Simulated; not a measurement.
**Hg3Pt: a trial structure relaxed**

Aim: relax Hg3Pt from this start, BiF3 (D0_3) type (Fm-3m, No. 225), and see where it ends.

Program: an electronic-structure code. Level of theory: DFT PBE, scalar-relativistic, plane waves, PAW. These are calculated values, not measurements.

## Step 1: The structure to begin with

It takes space group Fm-3m (No. 225, cubic). The conventional cell has a = 7.448 Å, b = 7.448 Å, c = 7.448 Å, α = 90.00°, β = 90.00°, γ = 90.00°. Hg (site symmetry m-3m) has 8 Hg at 3.23 Å as nearest neighbours. Hg (site symmetry -43m) has 4 Hg at 3.23 Å and 4 Pt at 3.23 Å as nearest neighbours. Pt (site symmetry m-3m) is surrounded by 8 Hg at 3.23 Å.

Structure file:

```
CELL_PARAMETERS angstrom
0.00000 3.72415 3.72415
3.72415 0.00000 3.72415
3.72415 3.72415 0.00000
ATOMIC_POSITIONS crystal
Hg 0.50000 0.50000 0.50000
Hg 0.25000 0.25000 0.25000
Hg 0.75000 0.75000 0.75000
Pt 0.00000 0.00000 0.00000
```

## Step 2: A first look at the start

Contents of input.yaml:

```yaml
crystal:
  lattice:
    - [0.0, 3.7241501512, 3.7241501512]
    - [3.7241501512, 0.0, 3.7241501512]
    - [3.7241501512, 3.7241501512, 0.0]
  atoms:
    - { symbol: Hg, position: [0.5, 0.5, 0.5] }
    - { symbol: Hg, position: [0.25, 0.25, 0.25] }
    - { symbol: Hg, position: [0.75, 0.75, 0.75] }
    - { symbol: Pt, position: [0.0, 0.0, 0.0] }
basis:
  ecutwfc: 420
kpoints:
  mp_grid: { grid: [4, 4, 4] }
hamiltonian:
  xc: pbe
scf:
  occupations: { method: gaussian, width: 0.1 }
  lower_state_search: "off"
output:
  forces: true
  stress: true
  eigenvalues: true
```

On the command line:

```console
$ dft run input.yaml --threads 1 --pin off --max-ram 2560MiB --backend cpu --events-out ev --progress --plain --runs-dir out
```

What it wrote, cut to the lines that bear on the results:

```text
Warning: RAYON_NUM_THREADS=1 ignored (pool sized by the plan → 1); use --threads N
[...]
Pseudopotentials: kind: paw
Pseudopotential: Hg, paw, valence charge 20, recommended cutoff 420 eV (normal), Hg.paw
Pseudopotential: Pt, paw, valence charge 18, recommended cutoff 420 eV (normal), Pt.paw
Functional definition: PBE
[...]
Crystal: 4 atoms, lattice volume = 103.303 Å³
Basis set: ecut = 420 eV, 1989 PW (Γ), exchange–correlation on 72×72×72 points (8 copies of the dense FFT grid, shifted against one another)
Bands: 47, of which v1, the nominal top of the filled ones, is band 39 counted from 1 (38 counted from 0)
Symmetry: 48 space group operations
Space group: Fm-3m (ITA 225), of the structure as read, at distance tolerance 4.7e-5 Å
k-points: 8 of 64
[...]
SCF iter   1: F=—  HF=-53961.718916 eV  |F-HF|=—  |Δ(HF+E_count)|=         —  Δρ=5.21e-3  dr2=6.01e-2  ethr=1.77e-3  ⟨swp⟩=6.1  Hψ=1252  notcnv=0  defer=5
[...]
SCF iter   6: F=-53961.710252 eV  HF=-53961.710252 eV  |F-HF|=4.92e-9  |Δ(HF+E_count)|=   2.78e-7  Δρ=8.23e-6  dr2=8.00e-8  ethr=1.28e-10  ⟨swp⟩=7.4  Hψ=1504  notcnv=0
[...]
SCF converged after 6 iterations
Free energy (F): -53961.710252 eV
[...]
E sigma→0 (E₀):  -53961.707074 eV
Entropy (-TS):   -0.006356 eV (-1.589 meV/atom)
Fermi energy:    12.423961 eV
[...]
--- Forces (eV/Å), atoms counted from 1 ---
  atom   1  Hg     0.00000000    -0.00000000    -0.00000000
  atom   2  Hg    -0.00000000    -0.00000000    -0.00000000
  atom   3  Hg    -0.00000000    -0.00000000    -0.00000000
  atom   4  Pt    -0.00000000     0.00000000    -0.00000000
[...]
--- Stress (GPa, compression-positive) ---
       -8.517320       0.000000       0.000000
        0.000000      -8.517320      -0.000000
        0.000000       0.000000      -8.517320
  P = ⅓ Tr σ = -8.5173 GPa (-85.173 kbar)
--- Band table (eV; the first three rows and the last of 8) ---
[...]
```

Run time: 1.1 s. Hardware: 1 thread of Intel Xeon 6975P-C (Granite Rapids), shared host; peak memory 0.37 GiB.

From the probe: pressure -8.5 GPa, largest force 0.00 eV/Å, gap on this mesh none (metal). With stress or forces this large, a rough relaxation on a coarse mesh goes ahead of the careful one.

## Step 3: Coarse relaxation

input.yaml: that of step 2 with these lines changed.

```diff
@@ -23 +23,6 @@
   eigenvalues: true
+relax:
+  adjacent_minimum: "off"
+  f_tol: 0.04
+  max_steps: 70
+  cell: { stress_tol: 0.4 }
```

On the command line:

```console
$ dft run input.yaml --threads 1 --pin off --max-ram 2560MiB --backend cpu --events-out ev --progress --plain --runs-dir out
```

What it wrote:

```text
Warning: RAYON_NUM_THREADS=1 ignored (pool sized by the plan → 1); use --threads N
Engine: dft, x86_64-unknown-linux-gnu
[... 4 set-up lines as earlier in the session ...]
  parameter kappa = 0.804
  parameter beta = 0.06672455060314922
  exchange = pbe_x(kappa = kappa, mu = beta*pi^2/3)
  correlation = pbe_c(beta = beta)
Crystal: 4 atoms, lattice volume = 103.303 Å³
Basis set: ecut = 420 eV, 1989 PW (Γ), exchange–correlation on 72×72×72 points (8 copies of the dense FFT grid, shifted against one another)
Bands: 47, of which v1, the nominal top of the filled ones, is band 39 counted from 1 (38 counted from 0)
[... 2 set-up lines as earlier in the session ...]
k-points: 8 of 64
Non-local potential: Hg, projectors of the file, l = 0: 3, l = 1: 2, l = 2: 2, l = 3: 1
Non-local potential: Pt, projectors of the file, l = 0: 3, l = 1: 2, l = 2: 2, l = 3: 1
PAW form: soft (Blöchl's): semilocal exchange-correlation on the pseudo side does not see the compensation charge
PAW one-centre angular grid: Hg, 590 points (default); XC on 64 Gauss nodes
PAW one-centre angular grid: Pt, 590 points (default); XC on 64 Gauss nodes
Initial density: superposition of atomic densities (neutral atoms: chi_scale 0, normalization atom), corrected by the library's trained network
Initial wavefunctions: pseudopotential atomic-orbital guess
Functional: x = pbe(κ = 0.804, μ = 0.2195149727645171), c = pbe(β = 0.06672455060314922)
SCF iter   1: F=—  HF=-53961.718916 eV  |F-HF|=—  |Δ(HF+E_count)|=         —  Δρ=5.21e-3  dr2=6.01e-2  ethr=1.77e-3  ⟨swp⟩=6.1  Hψ=1252  notcnv=0  defer=5
preconditioner: auto → Resta (q_TF=auto, 2.603 Å⁻¹)  ε∞=7.6  [insulator: Δε(μ)=0.212 eV  Ē_g=9.609 eV  σ=0.100 eV  W_gap=0.74  n_scr=26 (ndim 8)  ℏωp=24.8 eV  f_vac=0.000  D(μ)=1.18/eV (n_scr^D=0)  ε∞_Penn≈7.6]
SCF iter   2: F=—  HF=-53961.714023 eV  |F-HF|=—  |Δ(HF+E_count)|=   4.89e-3  Δρ=2.77e-3  dr2=2.10e-2  ethr=7.71e-5  ⟨swp⟩=1.0  Hψ=440  notcnv=0  defer=5
SCF iter   3: F=—  HF=-53961.710291 eV  |F-HF|=—  |Δ(HF+E_count)|=   3.73e-3  Δρ=4.58e-4  dr2=3.73e-4  ethr=2.69e-5  ⟨swp⟩=2.0  Hψ=391  notcnv=0  defer=5
SCF iter   4: F=—  HF=-53961.710235 eV  |F-HF|=—  |Δ(HF+E_count)|=   5.61e-5  Δρ=1.20e-4  dr2=1.38e-5  ethr=4.79e-7  ⟨swp⟩=2.6  Hψ=583  notcnv=0  defer=5
SCF iter   5: F=—  HF=-53961.710251 eV  |F-HF|=—  |Δ(HF+E_count)|=   1.63e-5  Δρ=3.42e-5  dr2=1.03e-6  ethr=1.76e-8  ⟨swp⟩=2.0  Hψ=619  notcnv=0  defer=5
SCF iter   6: F=-53961.710252 eV  HF=-53961.710252 eV  |F-HF|=4.91e-9  |Δ(HF+E_count)|=   2.78e-7  Δρ=8.23e-6  dr2=8.00e-8  ethr=1.28e-10  ⟨swp⟩=8.6  Hψ=1656  notcnv=0
SCF 1 converged in 6 iterations: F = -53961.710252 eV  dr2 = 8.00e-8
relax step   1: F+E_penalty+E_count = -53961.71025172 eV  Δ(F+E_penalty+E_count) = +0.000e0 eV  max|allowed force component| = 1.446e-17 eV/Å  Δτ_max = 0.0000 Å  P = -8.517 GPa  Ω = 103.303 Å³  (6 SCF iters, dr2 threshold 1.00e-7 eV, accepted)
Crystal: 4 atoms, lattice volume = 88.919 Å³
Basis set: ecut = 420 eV, 1807 PW (Γ), exchange–correlation on 72×72×72 points (8 copies of the dense FFT grid, shifted against one another)
Initial density: handed on by an earlier stage of this run
Initial wavefunctions: those handed on with the density
iter 1 solved again at ethr=7.73e-5 eV; its pass at ethr=3.10e-3 eV (dr2=6.03e-2 eV) is discarded
SCF iter   1: F=—  HF=-53962.345080 eV  |F-HF|=—  |Δ(HF+E_count)|=         —  Δρ=7.67e-3  dr2=6.51e-2  ethr=7.73e-5  ⟨swp⟩=1.6  Hψ=1632  notcnv=0
preconditioner: auto → Resta (q_TF=auto, 2.669 Å⁻¹)  ε∞=7.6  [insulator: Δε(μ)=0.235 eV  Ē_g=10.429 eV  σ=0.100 eV  W_gap=0.76  n_scr=26 (ndim 8)  ℏωp=26.7 eV  f_vac=0.000  D(μ)=1.26/eV (n_scr^D=8)  ε∞_Penn≈7.6]
SCF iter   2: F=—  HF=-53962.332528 eV  |F-HF|=—  |Δ(HF+E_count)|=   1.26e-2  Δρ=3.84e-3  dr2=1.65e-2  ethr=7.73e-5  ⟨swp⟩=1.0  Hψ=376  notcnv=0
SCF iter   3: F=—  HF=-53962.329728 eV  |F-HF|=—  |Δ(HF+E_count)|=   2.80e-3  Δρ=8.72e-4  dr2=3.85e-4  ethr=2.11e-5  ⟨swp⟩=2.1  Hψ=549  notcnv=0
SCF iter   4: F=—  HF=-53962.329914 eV  |F-HF|=—  |Δ(HF+E_count)|=   1.86e-4  Δρ=2.44e-4  dr2=6.64e-5  ethr=4.93e-7  ⟨swp⟩=2.0  Hψ=661  notcnv=0
SCF iter   5: F=—  HF=-53962.329906 eV  |F-HF|=—  |Δ(HF+E_count)|=   7.83e-6  Δρ=4.00e-5  dr2=1.02e-6  ethr=8.51e-8  ⟨swp⟩=2.1  Hψ=581  notcnv=0
SCF iter   6: F=-53962.329907 eV  HF=-53962.329907 eV  |F-HF|=2.31e-8  |Δ(HF+E_count)|=   4.75e-7  Δρ=1.06e-5  dr2=8.76e-8  ethr=5.13e-10  ⟨swp⟩=5.4  Hψ=1388  notcnv=0
SCF 2 converged in 6 iterations: F = -53962.329907 eV  dr2 = 8.76e-8
relax step   2: F+E_penalty+E_count = -53962.32990655 eV  Δ(F+E_penalty+E_count) = -6.197e-1 eV  max|allowed force component| = 1.619e-17 eV/Å  Δτ_max = 0.0000 Å  P = -4.076 GPa  Ω = 88.919 Å³  energy of the carried Pulay correction = +4.448e-3 eV  (6 SCF iters, dr2 threshold 4.00e-7 eV, accepted)
Crystal: 4 atoms, lattice volume = 78.880 Å³
Basis set: ecut = 420 eV, 1471 PW (Γ), exchange–correlation on 72×72×72 points (8 copies of the dense FFT grid, shifted against one another)
iter 1 solved again at ethr=7.24e-5 eV; its pass at ethr=3.10e-3 eV (dr2=5.65e-2 eV) is discarded
SCF iter   1: F=—  HF=-53962.384444 eV  |F-HF|=—  |Δ(HF+E_count)|=         —  Δρ=7.95e-3  dr2=5.94e-2  ethr=7.24e-5  ⟨swp⟩=1.5  Hψ=1623  notcnv=0
preconditioner: auto → Resta (q_TF=auto, 2.723 Å⁻¹)  ε∞=7.4  [insulator: Δε(μ)=0.484 eV  Ē_g=11.216 eV  σ=0.100 eV  W_gap=0.62  n_scr=26 (ndim 8)  ℏωp=28.4 eV  f_vac=0.000  D(μ)=4.75/eV (n_scr^D=58)  ε∞_Penn≈7.4]
SCF iter   2: F=—  HF=-53962.374277 eV  |F-HF|=—  |Δ(HF+E_count)|=   1.02e-2  Δρ=4.37e-3  dr2=1.86e-2  ethr=7.24e-5  ⟨swp⟩=1.0  Hψ=376  notcnv=0
SCF iter   3: F=—  HF=-53962.370182 eV  |F-HF|=—  |Δ(HF+E_count)|=   4.10e-3  Δρ=8.77e-4  dr2=3.63e-4  ethr=2.38e-5  ⟨swp⟩=2.0  Hψ=511  notcnv=0
SCF iter   4: F=—  HF=-53962.370339 eV  |F-HF|=—  |Δ(HF+E_count)|=   1.57e-4  Δρ=1.42e-4  dr2=1.61e-5  ethr=4.65e-7  ⟨swp⟩=2.2  Hψ=692  notcnv=0
iter 5 did not close the SCF: its close was put off for the readings that it lacked (scf_convergence_deferred on its scf_iter line)
SCF iter   5: F=-53962.370343 eV  HF=-53962.370343 eV  |F-HF|=1.39e-7  |Δ(HF+E_count)|=   3.60e-6  Δρ=2.53e-5  dr2=3.40e-7  ethr=2.06e-8  ⟨swp⟩=2.0  Hψ=544  notcnv=0
SCF iter   6: F=-53962.370343 eV  HF=-53962.370343 eV  |F-HF|=4.58e-10  |Δ(HF+E_count)|=   2.23e-7  Δρ=6.35e-6  dr2=1.95e-8  ethr=4.36e-10  ⟨swp⟩=2.5  Hψ=1453  notcnv=0
SCF 3 converged in 6 iterations: F = -53962.370343 eV  dr2 = 1.95e-8
relax step   3: F+E_penalty+E_count = -53962.37034285 eV  Δ(F+E_penalty+E_count) = -4.044e-2 eV  max|allowed force component| = 2.197e-17 eV/Å  Δτ_max = 0.0000 Å  P = +3.281 GPa  Ω = 78.880 Å³  energy of the carried Pulay correction = +7.971e-3 eV  (6 SCF iters, dr2 threshold 4.00e-7 eV, accepted)
Crystal: 4 atoms, lattice volume = 83.061 Å³
Basis set: ecut = 420 eV, 1639 PW (Γ), exchange–correlation on 72×72×72 points (8 copies of the dense FFT grid, shifted against one another)
iter 1 solved again at ethr=3.21e-5 eV; its pass at ethr=3.10e-3 eV (dr2=2.51e-2 eV) is discarded
SCF iter   1: F=—  HF=-53962.413597 eV  |F-HF|=—  |Δ(HF+E_count)|=         —  Δρ=4.67e-3  dr2=2.52e-2  ethr=3.21e-5  ⟨swp⟩=1.5  Hψ=1815  notcnv=0
preconditioner: auto → Resta (q_TF=auto, 2.700 Å⁻¹)  ε∞=7.3  [insulator: Δε(μ)=0.138 eV  Ē_g=10.983 eV  σ=0.100 eV  W_gap=0.58  n_scr=26 (ndim 8)  ℏωp=27.6 eV  f_vac=0.000  D(μ)=2.80/eV (n_scr^D=14)  ε∞_Penn≈7.3]
SCF iter   2: F=—  HF=-53962.409836 eV  |F-HF|=—  |Δ(HF+E_count)|=   3.76e-3  Δρ=2.60e-3  dr2=7.64e-3  ethr=3.21e-5  ⟨swp⟩=1.0  Hψ=376  notcnv=0
SCF iter   3: F=—  HF=-53962.408434 eV  |F-HF|=—  |Δ(HF+E_count)|=   1.40e-3  Δρ=5.59e-4  dr2=2.85e-4  ethr=9.80e-6  ⟨swp⟩=2.6  Hψ=532  notcnv=0
SCF iter   4: F=—  HF=-53962.408490 eV  |F-HF|=—  |Δ(HF+E_count)|=   5.63e-5  Δρ=1.22e-4  dr2=8.44e-6  ethr=3.66e-7  ⟨swp⟩=2.2  Hψ=524  notcnv=0
SCF iter   5: F=—  HF=-53962.408492 eV  |F-HF|=—  |Δ(HF+E_count)|=   2.06e-6  Δρ=2.67e-5  dr2=5.36e-7  ethr=1.08e-8  ⟨swp⟩=2.0  Hψ=688  notcnv=0
SCF iter   6: F=-53962.408492 eV  HF=-53962.408492 eV  |F-HF|=9.02e-10  |Δ(HF+E_count)|=   7.08e-8  Δρ=4.82e-6  dr2=1.49e-8  ethr=5.13e-10  ⟨swp⟩=5.5  Hψ=1450  notcnv=0
SCF 4 converged in 6 iterations: F = -53962.408492 eV  dr2 = 1.49e-8
relax step   4: F+E_penalty+E_count = -53962.40849238 eV  Δ(F+E_penalty+E_count) = -3.815e-2 eV  max|allowed force component| = 1.735e-17 eV/Å  Δτ_max = 0.0000 Å  P = -0.008 GPa  Ω = 83.061 Å³  energy of the carried Pulay correction = +6.457e-3 eV  (6 SCF iters, dr2 threshold 4.00e-7 eV, accepted)
Initial wavefunctions: pseudopotential atomic-orbital guess (no wavefunctions were taken with the density)
iter 1 solved again at ethr=6.69e-8 eV; its pass at ethr=3.10e-3 eV (dr2=5.22e-5 eV) is discarded
SCF iter   1: F=—  HF=-53962.402697 eV  |F-HF|=—  |Δ(HF+E_count)|=         —  Δρ=5.38e-4  dr2=3.62e-5  ethr=6.69e-8  ⟨swp⟩=3.0  Hψ=2205  notcnv=0
preconditioner: auto → Resta (q_TF=auto, 2.700 Å⁻¹)  ε∞=7.4  [insulator: Δε(μ)=0.117 eV  Ē_g=10.949 eV  σ=0.100 eV  W_gap=0.52  n_scr=26 (ndim 8)  ℏωp=27.6 eV  f_vac=0.000  D(μ)=3.36/eV (n_scr^D=26)  ε∞_Penn≈7.4]
SCF iter   2: F=—  HF=-53962.402734 eV  |F-HF|=—  |Δ(HF+E_count)|=   3.72e-5  Δρ=2.77e-4  dr2=8.84e-6  ethr=4.64e-8  ⟨swp⟩=2.0  Hψ=676  notcnv=0
SCF iter   3: F=—  HF=-53962.402710 eV  |F-HF|=—  |Δ(HF+E_count)|=   2.37e-5  Δρ=3.49e-5  dr2=1.70e-7  ethr=1.13e-8  ⟨swp⟩=2.0  Hψ=659  notcnv=0
SCF iter   4: F=—  HF=-53962.402693 eV  |F-HF|=—  |Δ(HF+E_count)|=   1.68e-5  Δρ=3.30e-6  dr2=5.79e-9  ethr=2.18e-10  ⟨swp⟩=2.1  Hψ=559  notcnv=0
iter 5 did not close the SCF: its close was put off for the readings that it lacked (scf_convergence_deferred on its scf_iter line)
SCF iter   5: F=-53962.402693 eV  HF=-53962.402693 eV  |F-HF|=2.69e-10  |Δ(HF+E_count)|=   1.80e-9  Δρ=6.75e-7  dr2=4.68e-10  ethr=7.42e-12  ⟨swp⟩=1.5  Hψ=427  notcnv=0
SCF iter   6: F=-53962.402693 eV  HF=-53962.402693 eV  |F-HF|=2.18e-11  |Δ(HF+E_count)|=  6.55e-11  Δρ=1.67e-7  dr2=1.84e-11  ethr=1.00e-12  ⟨swp⟩=2.8  Hψ=1143  notcnv=0
SCF 5 converged in 6 iterations: F = -53962.402693 eV  dr2 = 1.84e-11
relax step   5: F+E_penalty+E_count = -53962.40269342 eV  Δ(F+E_penalty+E_count) = +5.799e-3 eV  max|allowed force component| = 3.238e-17 eV/Å  Δτ_max = 0.0000 Å  P = -0.037 GPa  Ω = 83.061 Å³  stress off target by 3.72e-2 GPa  SCF on the basis re-selected at this cell (its energy is not comparable with the rows above)  (6 SCF iters)
basis re-selected at this cell: Δ(F+E_penalty+E_count) = +5.799e-3 eV, ΔP = -0.030 GPa vs the last step (what re-selecting the basis moved, of the pressure what is left beyond the Pulay correction that the steps carried, after the strain that the cell walked since its last selection, with what the two solves' SCF thresholds leave and, on support functions, any second-order correction that the steps lacked; it is no measure of the basis error at this ecutwfc). This SCF's stress stands 3.72e-2 GPa from its target on what of the cell is left free (relax.cell.stress_tol is 4.00e-1 GPa) and its largest allowed force component is 3.24e-17 eV/Å (relax.f_tol is 4.00e-2 eV/Å): within both
SCF converged after 6 iterations
Free energy (F): -53962.402693 eV
Harris-Foulkes:  -53962.402693 eV  (|F-HF|=2.18e-11)
Internal energy: -53962.385912 eV  (E = F + TS)
E sigma→0 (E₀):  -53962.394303 eV
Entropy (-TS):   -0.016782 eV (-4.195 meV/atom)
Fermi energy:    17.375018 eV
--- Per-component energies (eV) ---
  E_band       = -1269.987484
  E_kinetic    = 2449.131802
  E_local      = -8764.572874  (includes V_loc(G=0)·N_el)
  E_nonlocal   = 418.169943
  E_hartree    = 3664.254739
  E_xc         = -922.923501
  E_vxc        = -1089.607020  (∫ρ·V_xc dr)
  E_paw        = -39286.825177  (= ΣΔE_a)
  E_vpaw       = -1611.621927  (= ΣTr[D̂ρ^β])
  E_aug_tail   = 0.002883  (compensation charges beyond the density's cutoff)
  E_ewald      = -11519.623727
  E_smearing   = -0.016782  (= −TS)
  E_closure    = 0.000000  (closes the sum)
  Σ components = -53962.402693   (vs F -53962.402693, Δ=0.00e0)
--- Forces (eV/Å), atoms counted from 1 ---
  atom   1  Hg     0.00000000    -0.00000000    -0.00000000
  atom   2  Hg     0.00000000    -0.00000000     0.00000000
  atom   3  Hg    -0.00000000     0.00000000     0.00000000
  atom   4  Pt     0.00000000     0.00000000    -0.00000000
  max |Σ_I F_I| component: 2.78e-17 eV/Å
--- Stress (GPa, compression-positive) ---
       -0.037198      -0.000000       0.000000
        0.000000      -0.037198       0.000000
        0.000000      -0.000000      -0.037198
  P = ⅓ Tr σ = -0.0372 GPa (-0.372 kbar)
--- Band table (eV; the first three rows and the last of 8) ---
  k-point 0: bands = ["-98.0770", "-97.9980", "-97.9977", "-80.4433", "-46.5274", "-46.5274", "-46.5274", "-46.4466", "-46.4466", "-46.4466", "-46.4367", "-46.4367", "-46.4367", "-34.7071", "-34.7071", "-34.7071", "7.4832", "8.8885", "8.8885", "9.4432", "9.4432", "9.4432", "9.5284", "9.5284", "9.5284", "10.6006", "10.6006", "10.6006", "10.6481", "10.6481", "10.7574", "10.7574", "14.5739", "14.5739", "14.5739", "15.2918", "15.2918", "16.8051", "17.9244", "21.0452", "21.0452", "21.0452", "22.0200", "22.0200", "22.0200", "22.0559", "22.0559"]
  k-point 1: bands = ["-98.0770", "-97.9979", "-97.9978", "-80.4433", "-46.5281", "-46.5281", "-46.5268", "-46.4453", "-46.4453", "-46.4438", "-46.4401", "-46.4373", "-46.4373", "-34.7072", "-34.7071", "-34.7071", "8.1461", "9.1090", "9.1090", "9.1112", "9.2732", "9.2732", "9.7166", "9.7166", "9.9443", "10.3266", "10.3339", "10.3339", "10.6211", "10.6211", "10.8539", "10.8539", "13.3387", "14.5836", "14.5836", "15.1404", "15.1404", "16.5640", "17.3580", "19.4341", "20.3981", "20.3981", "20.9656", "21.0905", "21.0905", "24.2528", "24.2528"]
  k-point 2: bands = ["-98.0770", "-97.9979", "-97.9979", "-80.4433", "-46.5288", "-46.5288", "-46.5259", "-46.4438", "-46.4438", "-46.4438", "-46.4411", "-46.4382", "-46.4382", "-34.7073", "-34.7071", "-34.7071", "9.1706", "9.1978", "9.1978", "9.2024", "9.4554", "9.4554", "9.5831", "9.8273", "9.8273", "9.9854", "9.9854", "10.5919", "10.5919", "10.6077", "10.8941", "10.8941", "11.7954", "14.4639", "14.4639", "15.1285", "15.1285", "15.1567", "17.3049", "19.0966", "20.2319", "20.2319", "20.5044", "20.5044", "25.0735", "25.1657", "27.3236"]
  k-point 7: bands = ["-98.0770", "-97.9979", "-97.9979", "-80.4433", "-46.5304", "-46.5268", "-46.5268", "-46.4474", "-46.4403", "-46.4402", "-46.4402", "-46.4402", "-46.4401", "-34.7072", "-34.7072", "-34.7071", "8.9578", "8.9578", "9.0645", "9.1010", "9.2370", "9.7270", "9.7270", "10.0413", "10.0727", "10.1428", "10.1428", "10.4268", "10.6962", "10.6962", "11.0934", "12.4855", "12.7329", "12.7329", "13.4664", "15.1461", "15.2758", "15.2758", "15.3393", "15.7056", "21.2093", "21.3577", "21.3577", "21.9138", "27.0683", "27.5253", "27.5253"]
--- Relaxed structure (4 steps of the walk, 4 accepted, 1 SCFs on fresh bases) ---
  F+E_penalty+E_count = -53962.40269342 eV   max|allowed force component| = 3.238e-17 eV/Å   (the final SCF, on the basis selected at the relaxed cell)
  cell:  # Å, volume = 83.0614 Å³
    - [-6.401061116325086e-34, 3.4630307085625835, 3.4630307085625835]
    - [3.4630307085625835, 6.464753266736279e-34, 3.4630307085625835]
    - [3.4630307085625835, 3.4630307085625835, -1.0063359764968787e-33]
  atoms:
    - { symbol: Hg, position: [0.5, 0.5, 0.5] }
    - { symbol: Hg, position: [0.25, 0.25, 0.25] }
    - { symbol: Hg, position: [0.7500000000000001, 0.7500000000000001, 0.7500000000000001] }
    - { symbol: Pt, position: [4.4012976282882734e-35, -4.246423127694461e-35, 2.0621876437763036e-36] }
```

Wall time 5.5 s (1 thread of Intel Xeon 6975P-C (Granite Rapids), shared host); peak memory 0.39 GiB.

The steps of the relaxation:

| step | E - E(step 1) (eV/cell) | largest force component (eV/Å) | pressure (GPa) | volume (Å³) |
| --- | --- | --- | --- | --- |
| 1 | 0.0000 | 0.0000 | -8.52 | 103.30 |
| 2 | -0.6197 | 0.0000 | -4.08 | 88.92 |
| 3 | -0.6601 | 0.0000 | 3.28 | 78.88 |
| 4 | -0.6982 | 0.0000 | -0.01 | 83.06 |
| 5 | -0.6924 | 0.0000 | -0.04 | 83.06 |

Step 1 is the start. Step 5 repeats the geometry before it on a plane-wave basis chosen anew for that cell, so its energy need not be comparable with the rows above.

Lengths and angles in the start's conventional setting:

|  | before | after | change |
| --- | --- | --- | --- |
| a (Å) | 7.448 | 6.926 | -7.0 % |
| b (Å) | 7.448 | 6.926 | -7.0 % |
| c (Å) | 7.448 | 6.926 | -7.0 % |
| volume (Å³/atom) | 25.83 | 20.77 | -19.6 % |
| shortest distance (Å) | 3.225 | 2.999 | -7.0 % |
| space group (0.01 Å) | Fm-3m | Fm-3m | same |

The run keeps the 48 symmetry operations of the start, so it could not have lowered the symmetry.

[end of part 1 of 2]
